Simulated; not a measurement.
# Zr2Ag: a trial structure relaxed, part 2 of 3

Where does Zr2Ag go from the start given, TbCd2 type (P6/mmm, No. 191)?

DFT PBE, scalar-relativistic, plane waves, PAW. The steps go on from the part before.

### Step 3. The relaxation

The input, input.yaml:

```yaml
crystal:
  lattice:
    - [4.6417552118, 0.0, 0.0]
    - [-2.320877606, 4.0198779317, 0.0]
    - [0.0, 0.0, 3.2648444428]
  atoms:
    - { symbol: Zr, position: [0.3333333333, 0.6666666667, 0.5] }
    - { symbol: Zr, position: [0.6666666667, 0.3333333333, 0.5] }
    - { symbol: Ag, position: [0.0, 0.0, 0.0] }
basis:
  ecutwfc: 420
kpoints:
  mp_grid: { grid: [12, 12, 14] }
hamiltonian:
  xc: pbe
scf:
  occupations: { method: gaussian, width: 0.1 }
output:
  forces: true
  stress: true
  eigenvalues: true
relax:
  adjacent_minimum: "off"
  f_tol: 0.01
  max_steps: 80
  cell: { stress_tol: 0.05 }
```

Started as:

```console
> dft run input.yaml --threads 1 --pin off --max-ram 2560MiB --backend cpu --events-out ev --progress --plain --runs-dir out
```

Output:

```text
Warning: RAYON_NUM_THREADS=1 ignored (pool sized by the plan → 1); use --threads N
Engine: dft, aarch64-unknown-linux-gnu
Pseudopotentials: kind: paw
Pseudopotential: Zr, paw, valence charge 12, recommended cutoff 420 eV (normal), Zr.paw
Pseudopotential: Ag, paw, valence charge 19, recommended cutoff 420 eV (normal), Ag.paw
Functional definition: PBE
  parameter kappa = 0.804
  parameter beta = 0.06672455060314922
  exchange = pbe_x(kappa = kappa, mu = beta*pi^2/3)
  correlation = pbe_c(beta = beta)
Crystal: 3 atoms, lattice volume = 60.920 Å³
Basis set: ecut = 420 eV, 1241 PW (Γ), exchange–correlation on 64×64×48 points (8 copies of the dense FFT grid, shifted against one another)
Bands: 26, of which v1, the nominal top of the filled ones, is band 22 counted from 1 (21 counted from 0)
Symmetry: 24 space group operations
Space group: P6/mmm (ITA 191), of the structure as read, at distance tolerance 3.9e-5 Å
k-points: 152 of 2016
Non-local potential: Zr, projectors of the file, l = 0: 3, l = 1: 2, l = 2: 2, l = 3: 2
Non-local potential: Ag, projectors of the file, l = 0: 3, l = 1: 2, l = 2: 2, l = 3: 1
PAW form: soft (Blöchl's): semilocal exchange-correlation on the pseudo side does not see the compensation charge
PAW one-centre angular grid: Zr, 590 points (default); XC on 64 Gauss nodes
PAW one-centre angular grid: Ag, 590 points (default); XC on 64 Gauss nodes
Initial density: superposition of atomic densities (neutral atoms: chi_scale 0, normalization atom), corrected by the library's trained network
Initial wavefunctions: pseudopotential atomic-orbital guess
Functional: x = pbe(κ = 0.804, μ = 0.2195149727645171), c = pbe(β = 0.06672455060314922)
SCF iter   1: F=—  HF=-15956.805024 eV  |F-HF|=—  |Δ(HF+E_count)|=         —  Δρ=8.89e-3  dr2=5.28e-2  ethr=1.77e-3  ⟨swp⟩=3.6  Hψ=13438  notcnv=0
preconditioner: auto → Kerker (q_TF=auto, 2.574 Å⁻¹)  [metal: Δε(μ)=0.001 eV  Ē_g=4.977 eV  σ=0.100 eV  W_gap=0.01  n_scr=20 (ndim 8)  ℏωp=20.7 eV  f_vac=0.000  D(μ)=5.40/eV (n_scr^D=58)]
SCF iter   2: F=—  HF=-15956.800230 eV  |F-HF|=—  |Δ(HF+E_count)|=   4.79e-3  Δρ=5.23e-3  dr2=1.73e-2  ethr=1.23e-4  ⟨swp⟩=1.0  Hψ=5168  notcnv=0
SCF iter   3: F=—  HF=-15956.798081 eV  |F-HF|=—  |Δ(HF+E_count)|=   2.15e-3  Δρ=1.02e-3  dr2=5.54e-4  ethr=4.02e-5  ⟨swp⟩=2.0  Hψ=4671  notcnv=0
SCF iter   4: F=—  HF=-15956.798115 eV  |F-HF|=—  |Δ(HF+E_count)|=   3.37e-5  Δρ=4.62e-4  dr2=1.16e-4  ethr=1.29e-6  ⟨swp⟩=2.1  Hψ=6924  notcnv=0
SCF iter   5: F=—  HF=-15956.798104 eV  |F-HF|=—  |Δ(HF+E_count)|=   1.04e-5  Δρ=1.00e-4  dr2=4.60e-6  ethr=2.69e-7  ⟨swp⟩=2.0  Hψ=6565  notcnv=0
SCF iter   6: F=—  HF=-15956.798106 eV  |F-HF|=—  |Δ(HF+E_count)|=   1.54e-6  Δρ=2.07e-5  dr2=2.32e-7  ethr=1.07e-8  ⟨swp⟩=2.0  Hψ=5037  notcnv=0
SCF iter   7: F=-15956.798106 eV  HF=-15956.798106 eV  |F-HF|=5.38e-10  |Δ(HF+E_count)|=   1.85e-8  Δρ=3.57e-6  dr2=7.42e-9  ethr=2.33e-10  ⟨swp⟩=4.5  Hψ=14066  notcnv=0
the search or the solves at the SCF's close seem to have found levels that the self-consistency loop had missed (the run counts 3). By its estimate they hold under 1e-12 electrons; where the run keeps them, the occupations were computed again with them
SCF 1 converged in 7 iterations: F = -15956.798106 eV  dr2 = 7.42e-9
relax step   1: F+E_penalty+E_count = -15956.79810606 eV  Δ(F+E_penalty+E_count) = +0.000e0 eV  max|allowed force component| = 1.295e-16 eV/Å  Δτ_max = 0.0000 Å  P = +3.302 GPa  Ω = 60.920 Å³  (7 SCF iters, dr2 threshold 1.00e-7 eV, accepted)
Crystal: 3 atoms, lattice volume = 62.051 Å³
Basis set: ecut = 420 eV, 1211 PW (Γ), exchange–correlation on 64×64×48 points (8 copies of the dense FFT grid, shifted against one another)
Initial density: handed on by an earlier stage of this run
Initial wavefunctions: those handed on with the density
iter 1 solved again at ethr=3.67e-4 eV; its pass at ethr=3.10e-3 eV (dr2=1.58e-1 eV) is discarded
SCF iter   1: F=—  HF=-15957.181170 eV  |F-HF|=—  |Δ(HF+E_count)|=         —  Δρ=1.29e-2  dr2=1.59e-1  ethr=3.67e-4  ⟨swp⟩=1.0  Hψ=22387  notcnv=0
preconditioner: auto → Kerker (q_TF=auto, 2.567 Å⁻¹)  [metal: Δε(μ)=0.005 eV  Ē_g=4.910 eV  σ=0.100 eV  W_gap=0.03  n_scr=20 (ndim 8)  ℏωp=20.5 eV  f_vac=0.000  D(μ)=4.99/eV (n_scr^D=56)]
SCF iter   2: F=—  HF=-15957.149813 eV  |F-HF|=—  |Δ(HF+E_count)|=   3.14e-2  Δρ=6.57e-3  dr2=3.88e-2  ethr=3.67e-4  ⟨swp⟩=1.3  Hψ=4070  notcnv=0
SCF iter   3: F=—  HF=-15957.139944 eV  |F-HF|=—  |Δ(HF+E_count)|=   9.87e-3  Δρ=2.02e-3  dr2=3.29e-3  ethr=9.03e-5  ⟨swp⟩=2.2  Hψ=5813  notcnv=0
SCF iter   4: F=—  HF=-15957.139162 eV  |F-HF|=—  |Δ(HF+E_count)|=   7.82e-4  Δρ=6.19e-4  dr2=2.76e-4  ethr=7.64e-6  ⟨swp⟩=2.0  Hψ=5405  notcnv=0
SCF iter   5: F=—  HF=-15957.139081 eV  |F-HF|=—  |Δ(HF+E_count)|=   8.07e-5  Δρ=1.48e-4  dr2=1.74e-5  ethr=6.43e-7  ⟨swp⟩=2.1  Hψ=5463  notcnv=0
SCF iter   6: F=—  HF=-15957.139077 eV  |F-HF|=—  |Δ(HF+E_count)|=   3.68e-6  Δρ=4.08e-5  dr2=1.47e-6  ethr=4.04e-8  ⟨swp⟩=2.0  Hψ=5496  notcnv=0
SCF iter   7: F=-15957.139077 eV  HF=-15957.139077 eV  |F-HF|=2.24e-9  |Δ(HF+E_count)|=   1.86e-7  Δρ=6.13e-6  dr2=2.24e-8  ethr=6.98e-10  ⟨swp⟩=4.9  Hψ=15102  notcnv=0
the search or the solves at the SCF's close seem to have found levels that the self-consistency loop had missed (the run counts 1). By its estimate they hold under 1e-12 electrons; where the run keeps them, the occupations were computed again with them
SCF 2 converged in 7 iterations: F = -15957.139077 eV  dr2 = 2.24e-8
relax step   2: F+E_penalty+E_count = -15957.13907723 eV  Δ(F+E_penalty+E_count) = -3.410e-1 eV  max|allowed force component| = 2.776e-17 eV/Å  Δτ_max = 0.0000 Å  P = +0.652 GPa  Ω = 62.051 Å³  energy of the carried Pulay correction = -3.479e-4 eV  (7 SCF iters, dr2 threshold 3.00e-7 eV, accepted)
Crystal: 3 atoms, lattice volume = 61.157 Å³
Basis set: ecut = 420 eV, 1191 PW (Γ), exchange–correlation on 64×64×48 points (8 copies of the dense FFT grid, shifted against one another)
iter 1 solved again at ethr=2.11e-4 eV; its pass at ethr=3.10e-3 eV (dr2=9.09e-2 eV) is discarded
SCF iter   1: F=—  HF=-15957.371787 eV  |F-HF|=—  |Δ(HF+E_count)|=         —  Δρ=1.01e-2  dr2=9.26e-2  ethr=2.11e-4  ⟨swp⟩=1.0  Hψ=20421  notcnv=0
preconditioner: auto → Kerker (q_TF=auto, 2.573 Å⁻¹)  [metal: Δε(μ)=0.006 eV  Ē_g=4.816 eV  σ=0.100 eV  W_gap=0.03  n_scr=14 (ndim 8)  ℏωp=20.7 eV  f_vac=0.000  D(μ)=3.88/eV (n_scr^D=44)]
SCF iter   2: F=—  HF=-15957.354597 eV  |F-HF|=—  |Δ(HF+E_count)|=   1.72e-2  Δρ=5.84e-3  dr2=3.17e-2  ethr=2.11e-4  ⟨swp⟩=1.0  Hψ=3952  notcnv=0
SCF iter   3: F=—  HF=-15957.345696 eV  |F-HF|=—  |Δ(HF+E_count)|=   8.90e-3  Δρ=1.85e-3  dr2=2.94e-3  ethr=7.38e-5  ⟨swp⟩=2.7  Hψ=6344  notcnv=0
SCF iter   4: F=—  HF=-15957.345080 eV  |F-HF|=—  |Δ(HF+E_count)|=   6.16e-4  Δρ=5.61e-4  dr2=1.71e-4  ethr=6.84e-6  ⟨swp⟩=2.0  Hψ=5189  notcnv=0
SCF iter   5: F=—  HF=-15957.345056 eV  |F-HF|=—  |Δ(HF+E_count)|=   2.47e-5  Δρ=1.17e-4  dr2=1.36e-5  ethr=3.97e-7  ⟨swp⟩=2.2  Hψ=5805  notcnv=0
SCF iter   6: F=—  HF=-15957.345053 eV  |F-HF|=—  |Δ(HF+E_count)|=   2.71e-6  Δρ=3.48e-5  dr2=7.78e-7  ethr=3.17e-8  ⟨swp⟩=2.0  Hψ=5298  notcnv=0
SCF iter   7: F=-15957.345053 eV  HF=-15957.345053 eV  |F-HF|=2.40e-10  |Δ(HF+E_count)|=   9.93e-8  Δρ=5.31e-6  dr2=1.48e-8  ethr=6.98e-10  ⟨swp⟩=4.5  Hψ=13095  notcnv=0
SCF 3 converged in 7 iterations: F = -15957.345053 eV  dr2 = 1.48e-8
relax step   3: F+E_penalty+E_count = -15957.34505286 eV  Δ(F+E_penalty+E_count) = -2.060e-1 eV  max|allowed force component| = 7.401e-17 eV/Å  Δτ_max = 0.0000 Å  P = +1.538 GPa  Ω = 61.157 Å³  energy of the carried Pulay correction = -2.478e-4 eV  (7 SCF iters, dr2 threshold 3.00e-7 eV, accepted)
Crystal: 3 atoms, lattice volume = 61.729 Å³
Basis set: ecut = 420 eV, 1251 PW (Γ), exchange–correlation on 64×64×48 points (8 copies of the dense FFT grid, shifted against one another)
iter 1 solved again at ethr=1.34e-4 eV; its pass at ethr=3.10e-3 eV (dr2=5.76e-2 eV) is discarded
SCF iter   1: F=—  HF=-15957.428090 eV  |F-HF|=—  |Δ(HF+E_count)|=         —  Δρ=9.54e-3  dr2=5.82e-2  ethr=1.34e-4  ⟨swp⟩=1.0  Hψ=22947  notcnv=0
preconditioner: auto → Kerker (q_TF=auto, 2.569 Å⁻¹)  [metal: Δε(μ)=0.007 eV  Ē_g=4.933 eV  σ=0.100 eV  W_gap=0.04  n_scr=14 (ndim 8)  ℏωp=20.6 eV  f_vac=0.000  D(μ)=3.42/eV (n_scr^D=32)]
SCF iter   2: F=—  HF=-15957.416614 eV  |F-HF|=—  |Δ(HF+E_count)|=   1.15e-2  Δρ=5.23e-3  dr2=1.76e-2  ethr=1.34e-4  ⟨swp⟩=1.0  Hψ=3954  notcnv=0
SCF iter   3: F=—  HF=-15957.412348 eV  |F-HF|=—  |Δ(HF+E_count)|=   4.27e-3  Δρ=1.56e-3  dr2=1.44e-3  ethr=4.09e-5  ⟨swp⟩=2.7  Hψ=6254  notcnv=0
SCF iter   4: F=—  HF=-15957.412013 eV  |F-HF|=—  |Δ(HF+E_count)|=   3.35e-4  Δρ=3.99e-4  dr2=9.85e-5  ethr=3.35e-6  ⟨swp⟩=2.0  Hψ=6594  notcnv=0
SCF iter   5: F=—  HF=-15957.412027 eV  |F-HF|=—  |Δ(HF+E_count)|=   1.44e-5  Δρ=7.62e-5  dr2=4.03e-6  ethr=2.29e-7  ⟨swp⟩=2.0  Hψ=4634  notcnv=0
SCF iter   6: F=-15957.412027 eV  HF=-15957.412027 eV  |F-HF|=2.29e-8  |Δ(HF+E_count)|=   5.85e-7  Δρ=1.53e-5  dr2=1.39e-7  ethr=6.98e-10  ⟨swp⟩=3.2  Hψ=15049  notcnv=0
the search or the solves at the SCF's close seem to have found levels that the self-consistency loop had missed (the run counts 1). By its estimate they hold under 1e-12 electrons; where the run keeps them, the occupations were computed again with them
SCF 4 converged in 6 iterations: F = -15957.412027 eV  dr2 = 1.39e-7
relax step   4: F+E_penalty+E_count = -15957.41202666 eV  Δ(F+E_penalty+E_count) = -6.697e-2 eV  max|allowed force component| = 4.934e-17 eV/Å  Δτ_max = 0.0000 Å  P = +1.393 GPa  Ω = 61.729 Å³  energy of the carried Pulay correction = -4.755e-4 eV  (6 SCF iters, dr2 threshold 3.00e-7 eV, accepted)
Crystal: 3 atoms, lattice volume = 62.919 Å³
iter 1 solved again at ethr=6.88e-5 eV; its pass at ethr=3.10e-3 eV (dr2=2.96e-2 eV) is discarded
SCF iter   1: F=—  HF=-15957.430632 eV  |F-HF|=—  |Δ(HF+E_count)|=         —  Δρ=4.76e-3  dr2=2.97e-2  ethr=6.88e-5  ⟨swp⟩=1.0  Hψ=22740  notcnv=0
preconditioner: auto → Kerker (q_TF=auto, 2.561 Å⁻¹)  [metal: Δε(μ)=0.004 eV  Ē_g=4.887 eV  σ=0.100 eV  W_gap=0.02  n_scr=14 (ndim 8)  ℏωp=20.4 eV  f_vac=0.000  D(μ)=3.63/eV (n_scr^D=32)]
SCF iter   2: F=—  HF=-15957.425547 eV  |F-HF|=—  |Δ(HF+E_count)|=   5.08e-3  Δρ=2.21e-3  dr2=5.83e-3  ethr=6.88e-5  ⟨swp⟩=2.2  Hψ=4721  notcnv=0
SCF iter   3: F=—  HF=-15957.424190 eV  |F-HF|=—  |Δ(HF+E_count)|=   1.36e-3  Δρ=8.52e-4  dr2=1.20e-3  ethr=1.36e-5  ⟨swp⟩=1.7  Hψ=4318  notcnv=0
SCF iter   4: F=—  HF=-15957.423882 eV  |F-HF|=—  |Δ(HF+E_count)|=   3.08e-4  Δρ=2.38e-4  dr2=3.74e-5  ethr=2.79e-6  ⟨swp⟩=2.0  Hψ=4872  notcnv=0
SCF iter   5: F=—  HF=-15957.423882 eV  |F-HF|=—  |Δ(HF+E_count)|=   3.55e-7  Δρ=7.24e-5  dr2=3.75e-6  ethr=8.69e-8  ⟨swp⟩=2.1  Hψ=5726  notcnv=0
SCF iter   6: F=-15957.423881 eV  HF=-15957.423881 eV  |F-HF|=1.07e-7  |Δ(HF+E_count)|=   5.68e-7  Δρ=1.57e-5  dr2=1.56e-7  ethr=6.98e-10  ⟨swp⟩=3.2  Hψ=16307  notcnv=0
SCF 5 converged in 6 iterations: F = -15957.423881 eV  dr2 = 1.56e-7
relax step   5: F+E_penalty+E_count = -15957.42388136 eV  Δ(F+E_penalty+E_count) = -1.185e-2 eV  max|allowed force component| = 6.476e-17 eV/Å  Δτ_max = 0.0000 Å  P = -0.787 GPa  Ω = 62.919 Å³  energy of the carried Pulay correction = -6.938e-4 eV  (6 SCF iters, dr2 threshold 3.00e-7 eV, accepted)
Crystal: 3 atoms, lattice volume = 62.384 Å³
iter 1 solved again at ethr=1.22e-5 eV; its pass at ethr=3.10e-3 eV (dr2=5.23e-3 eV) is discarded
SCF iter   1: F=—  HF=-15957.427151 eV  |F-HF|=—  |Δ(HF+E_count)|=         —  Δρ=1.92e-3  dr2=5.21e-3  ethr=1.22e-5  ⟨swp⟩=1.6  Hψ=19414  notcnv=0
preconditioner: auto → Kerker (q_TF=auto, 2.564 Å⁻¹)  [metal: Δε(μ)=0.013 eV  Ē_g=4.809 eV  σ=0.100 eV  W_gap=0.07  n_scr=14 (ndim 8)  ℏωp=20.5 eV  f_vac=0.000  D(μ)=3.48/eV (n_scr^D=32)]
SCF iter   2: F=—  HF=-15957.426258 eV  |F-HF|=—  |Δ(HF+E_count)|=   8.93e-4  Δρ=7.27e-4  dr2=6.93e-4  ethr=1.21e-5  ⟨swp⟩=2.0  Hψ=4754  notcnv=0
SCF iter   3: F=—  HF=-15957.426107 eV  |F-HF|=—  |Δ(HF+E_count)|=   1.51e-4  Δρ=3.43e-4  dr2=1.97e-4  ethr=1.61e-6  ⟨swp⟩=1.5  Hψ=4049  notcnv=0
SCF iter   4: F=—  HF=-15957.426065 eV  |F-HF|=—  |Δ(HF+E_count)|=   4.18e-5  Δρ=8.15e-5  dr2=4.43e-6  ethr=4.57e-7  ⟨swp⟩=2.0  Hψ=4978  notcnv=0
SCF iter   5: F=—  HF=-15957.426064 eV  |F-HF|=—  |Δ(HF+E_count)|=   1.15e-6  Δρ=2.40e-5  dr2=4.20e-7  ethr=1.03e-8  ⟨swp⟩=2.1  Hψ=5575  notcnv=0
SCF iter   6: F=-15957.426064 eV  HF=-15957.426064 eV  |F-HF|=4.24e-9  |Δ(HF+E_count)|=   6.04e-8  Δρ=3.57e-6  dr2=8.63e-9  ethr=6.98e-10  ⟨swp⟩=4.0  Hψ=12030  notcnv=0
SCF 6 converged in 6 iterations: F = -15957.426064 eV  dr2 = 8.63e-9
relax step   6: F+E_penalty+E_count = -15957.42606423 eV  Δ(F+E_penalty+E_count) = -2.183e-3 eV  max|allowed force component| = 1.850e-17 eV/Å  Δτ_max = 0.0000 Å  P = +0.053 GPa  Ω = 62.384 Å³  energy of the carried Pulay correction = -5.885e-4 eV  (6 SCF iters, dr2 threshold 3.00e-7 eV, accepted)
Crystal: 3 atoms, lattice volume = 62.420 Å³
iter 1 solved again at ethr=4.72e-8 eV; its pass at ethr=3.10e-3 eV (dr2=2.03e-5 eV) is discarded
SCF iter   1: F=—  HF=-15957.426060 eV  |F-HF|=—  |Δ(HF+E_count)|=         —  Δρ=1.26e-4  dr2=2.21e-5  ethr=4.72e-8  ⟨swp⟩=1.4  Hψ=15764  notcnv=0
preconditioner: auto → Kerker (q_TF=auto, 2.564 Å⁻¹)  [metal: Δε(μ)=0.016 eV  Ē_g=4.846 eV  σ=0.100 eV  W_gap=0.09  n_scr=14 (ndim 8)  ℏωp=20.5 eV  f_vac=0.000  D(μ)=3.49/eV (n_scr^D=32)]
SCF iter   2: F=—  HF=-15957.426070 eV  |F-HF|=—  |Δ(HF+E_count)|=   9.62e-6  Δρ=4.06e-5  dr2=2.17e-6  ethr=4.72e-8  ⟨swp⟩=2.0  Hψ=4935  notcnv=0
SCF iter   3: F=—  HF=-15957.426063 eV  |F-HF|=—  |Δ(HF+E_count)|=   7.28e-6  Δρ=2.13e-5  dr2=6.38e-7  ethr=5.05e-9  ⟨swp⟩=1.5  Hψ=4102  notcnv=0
SCF iter   4: F=—  HF=-15957.426063 eV  |F-HF|=—  |Δ(HF+E_count)|=   1.69e-7  Δρ=4.37e-6  dr2=1.15e-8  ethr=1.48e-9  ⟨swp⟩=2.0  Hψ=5320  notcnv=0
SCF iter   5: F=-15957.426063 eV  HF=-15957.426063 eV  |F-HF|=9.57e-10  |Δ(HF+E_count)|=   2.18e-9  Δρ=1.28e-6  dr2=1.34e-9  ethr=1.71e-11  ⟨swp⟩=3.8  Hψ=11696  notcnv=0
SCF 7 converged in 5 iterations: F = -15957.426063 eV  dr2 = 1.34e-9
relax step   7: F+E_penalty+E_count = -15957.42606265 eV  Δ(F+E_penalty+E_count) = +1.580e-6 eV  max|allowed force component| = 3.701e-17 eV/Å  Δτ_max = 0.0000 Å  P = +0.001 GPa  Ω = 62.420 Å³  energy of the carried Pulay correction = -5.961e-4 eV  (5 SCF iters, dr2 threshold 7.35e-9 eV, accepted)
Basis set: ecut = 420 eV, 1251 PW (Γ), exchange–correlation on 72×72×40 points (8 copies of the dense FFT grid, shifted against one another)
Initial wavefunctions: pseudopotential atomic-orbital guess (no wavefunctions were taken with the density)
iter 1 solved again at ethr=1.63e-8 eV; its pass at ethr=3.10e-3 eV (dr2=7.03e-6 eV) is discarded
SCF iter   1: F=—  HF=-15957.427128 eV  |F-HF|=—  |Δ(HF+E_count)|=         —  Δρ=3.65e-4  dr2=5.25e-6  ethr=1.63e-8  ⟨swp⟩=3.1  Hψ=25631  notcnv=0
preconditioner: auto → Kerker (q_TF=auto, 2.564 Å⁻¹)  [metal: Δε(μ)=0.016 eV  Ē_g=4.843 eV  σ=0.100 eV  W_gap=0.09  n_scr=14 (ndim 8)  ℏωp=20.5 eV  f_vac=0.000  D(μ)=3.49/eV (n_scr^D=32)]
SCF iter   2: F=—  HF=-15957.427238 eV  |F-HF|=—  |Δ(HF+E_count)|=   1.10e-4  Δρ=1.88e-4  dr2=1.61e-6  ethr=1.22e-8  ⟨swp⟩=2.4  Hψ=5494  notcnv=0
SCF iter   3: F=—  HF=-15957.427272 eV  |F-HF|=—  |Δ(HF+E_count)|=   3.30e-5  Δρ=2.64e-5  dr2=1.73e-7  ethr=3.75e-9  ⟨swp⟩=2.4  Hψ=6553  notcnv=0
SCF iter   4: F=—  HF=-15957.427272 eV  |F-HF|=—  |Δ(HF+E_count)|=   3.04e-7  Δρ=4.00e-6  dr2=2.83e-9  ethr=4.03e-10  ⟨swp⟩=2.1  Hψ=6627  notcnv=0
SCF iter   5: F=—  HF=-15957.427272 eV  |F-HF|=—  |Δ(HF+E_count)|=   3.81e-9  Δρ=5.54e-7  dr2=1.63e-10  ethr=6.57e-12  ⟨swp⟩=2.0  Hψ=7201  notcnv=0
SCF iter   6: F=-15957.427272 eV  HF=-15957.427272 eV  |F-HF|=5.46e-12  |Δ(HF+E_count)|=  9.09e-12  Δρ=1.52e-7  dr2=1.39e-11  ethr=1.00e-12  ⟨swp⟩=5.1  Hψ=16023  notcnv=0
SCF 8 converged in 6 iterations: F = -15957.427272 eV  dr2 = 1.39e-11
relax step   8: F+E_penalty+E_count = -15957.42727183 eV  Δ(F+E_penalty+E_count) = -1.209e-3 eV  max|allowed force component| = 5.860e-17 eV/Å  Δτ_max = 0.0000 Å  P = +0.025 GPa  Ω = 62.420 Å³  stress off target by 4.38e-2 GPa  SCF on the basis re-selected at this cell (its energy is not comparable with the rows above)  (6 SCF iters)
basis re-selected at this cell: Δ(F+E_penalty+E_count) = -1.209e-3 eV, ΔP = +0.024 GPa vs the last step (what re-selecting the basis moved, of the pressure what is left beyond the Pulay correction that the steps carried, after the strain that the cell walked since its last selection, with what the two solves' SCF thresholds leave and, on support functions, any second-order correction that the steps lacked; it is no measure of the basis error at this ecutwfc). The dense FFT grid was sized anew with the basis: this SCF ran on 36×36×20 points, the steps before it on 32×32×24, so part of this shift can come from that change (see relax.cell in the input reference). This SCF's stress stands 4.38e-2 GPa from its target on what of the cell is left free (relax.cell.stress_tol is 5.00e-2 GPa) and its largest allowed force component is 5.86e-17 eV/Å (relax.f_tol is 1.00e-2 eV/Å): within both
SCF converged after 6 iterations
Free energy (F): -15957.427272 eV
Harris-Foulkes:  -15957.427272 eV  (|F-HF|=5.46e-12)
Internal energy: -15957.409839 eV  (E = F + TS)
E sigma→0 (E₀):  -15957.418555 eV
Entropy (-TS):   -0.017433 eV (-5.811 meV/atom)
Fermi energy:    15.082787 eV
--- Per-component energies (eV) ---
  E_band       = -444.015960
  E_kinetic    = 1193.651775
  E_local      = -3927.433109  (includes V_loc(G=0)·N_el)
  E_nonlocal   = 241.194506
  E_hartree    = 1618.111046
  E_xc         = -508.557419
  E_vxc        = -617.383813  (∫ρ·V_xc dr)
  E_paw        = -9808.990993  (= ΣΔE_a)
  E_vpaw       = -570.267981  (= ΣTr[D̂ρ^β])
  E_aug_tail   = 0.000361  (compensation charges beyond the density's cutoff)
  E_ewald      = -4765.386008
  E_smearing   = -0.017433  (= −TS)
  E_closure    = -0.000000  (closes the sum)
  Σ components = -15957.427272   (vs F -15957.427272, Δ=0.00e0)
--- Forces (eV/Å), atoms counted from 1 ---
  atom   1  Zr    -0.00000000     0.00000000    -0.00000000
  atom   2  Zr     0.00000000    -0.00000000     0.00000000
  atom   3  Ag     0.00000000    -0.00000000     0.00000000
  max |Σ_I F_I| component: 1.85e-17 eV/Å
--- Stress (GPa, compression-positive) ---
        0.043828       0.000000       0.000000
       -0.000000       0.043828      -0.000000
        0.000000       0.000000      -0.012968
  P = ⅓ Tr σ = 0.0249 GPa (0.249 kbar)
--- Band table (eV; the first three rows and the last of 152) ---
  k-point 0: bands = ["-77.0134", "-40.4534", "-40.4534", "-40.4198", "-33.6810", "-33.4647", "-12.0871", "-12.0871", "-11.2982", "-11.2982", "-10.9457", "-10.7839", "8.8319", "9.6726", "10.5437", "10.5437", "11.3222", "11.3222", "13.5275", "13.8590", "13.8590", "14.3423", "15.5806", "15.5806", "18.4882", "18.4882"]
  k-point 1: bands = ["-77.0130", "-40.4529", "-40.4529", "-40.4248", "-33.6723", "-33.4564", "-12.0775", "-12.0775", "-11.2909", "-11.2909", "-11.0229", "-10.8546", "8.9633", "9.7559", "10.5396", "10.5396", "11.2135", "11.2135", "13.7114", "13.9893", "13.9893", "14.6071", "15.5684", "15.5684", "18.1077", "18.1077"]
  k-point 2: bands = ["-77.0121", "-40.4517", "-40.4517", "-40.4389", "-33.6476", "-33.4329", "-12.0506", "-12.0506", "-11.2703", "-11.2703", "-11.2350", "-11.0495", "9.3421", "9.9873", "10.5252", "10.5252", "10.9497", "10.9497", "14.2369", "14.3154", "14.3154", "15.3786", "15.4918", "15.4918", "17.4179", "17.4179"]
  k-point 151: bands = ["-77.0063", "-40.5207", "-40.4444", "-40.4444", "-33.3973", "-33.3973", "-12.2367", "-12.2367", "-11.9859", "-11.5228", "-11.5228", "-11.0395", "9.9616", "9.9616", "10.6006", "10.8049", "10.8049", "13.1554", "13.5786", "13.5786", "13.8466", "15.6285", "15.6285", "17.2337", "17.7737", "19.3843"]
--- Relaxed structure (7 steps of the walk, 7 accepted, 1 SCFs on fresh bases) ---
  F+E_penalty+E_count = -15957.42727183 eV   max|allowed force component| = 5.860e-17 eV/Å   (the final SCF, on the basis selected at the relaxed cell)
  cell:  # Å, volume = 62.4202 Å³
    - [5.03503481406651, 6.26266147024883e-11, -8.330574491950168e-34]
    - [-2.5175174070874915, 4.360468057889341, 4.165287246064819e-34]
    - [-3.7287268237846547e-34, -1.06535052108133e-34, 2.8430817139138855]
  atoms:
    - { symbol: Zr, position: [0.33333333333333337, 0.6666666666666667, 0.5] }
    - { symbol: Zr, position: [0.6666666666666667, 0.3333333333333333, 0.5] }
    - { symbol: Ag, position: [1.4771613281965872e-34, 3.7263457689568276e-35, 1.1593162821610394e-34] }
```

Wall time 1.7 min (1 thread of Arm Neoverse V2, shared host); peak memory 0.48 GiB.

Relaxation path:

| step | E - E(step 1) (eV/cell) | largest force component (eV/Å) | pressure (GPa) | volume (Å³) |
| --- | --- | --- | --- | --- |
| 1 | 0.0000 | 0.0000 | 3.30 | 60.92 |
| 2 | -0.3410 | 0.0000 | 0.65 | 62.05 |
| 3 | -0.5469 | 0.0000 | 1.54 | 61.16 |
| 4 | -0.6139 | 0.0000 | 1.39 | 61.73 |
| 5 | -0.6258 | 0.0000 | -0.79 | 62.92 |
| 6 | -0.6280 | 0.0000 | 0.05 | 62.38 |
| 7 | -0.6280 | 0.0000 | 0.00 | 62.42 |
| 8 | -0.6292 | 0.0000 | 0.02 | 62.42 |

Step 1 is the start. Step 8 repeats the geometry before it on a plane-wave basis chosen anew for that cell, so its energy need not be comparable with the rows above.

|  | before | after | change |
| --- | --- | --- | --- |
| a (Å) | 4.642 | 5.035 | +8.5 % |
| b (Å) | 4.642 | 5.035 | +8.5 % |
| c (Å) | 3.265 | 2.843 | -12.9 % |
| volume (Å³/atom) | 20.31 | 20.81 | +2.5 % |
| shortest distance (Å) | 2.680 | 2.843 | +6.1 % |
| space group (0.01 Å) | P6/mmm | P6/mmm | same |

Forces and stress were held to the start's 24 operations: a distortion of lower symmetry was not tested.

(Continued in part 3 of 3.)
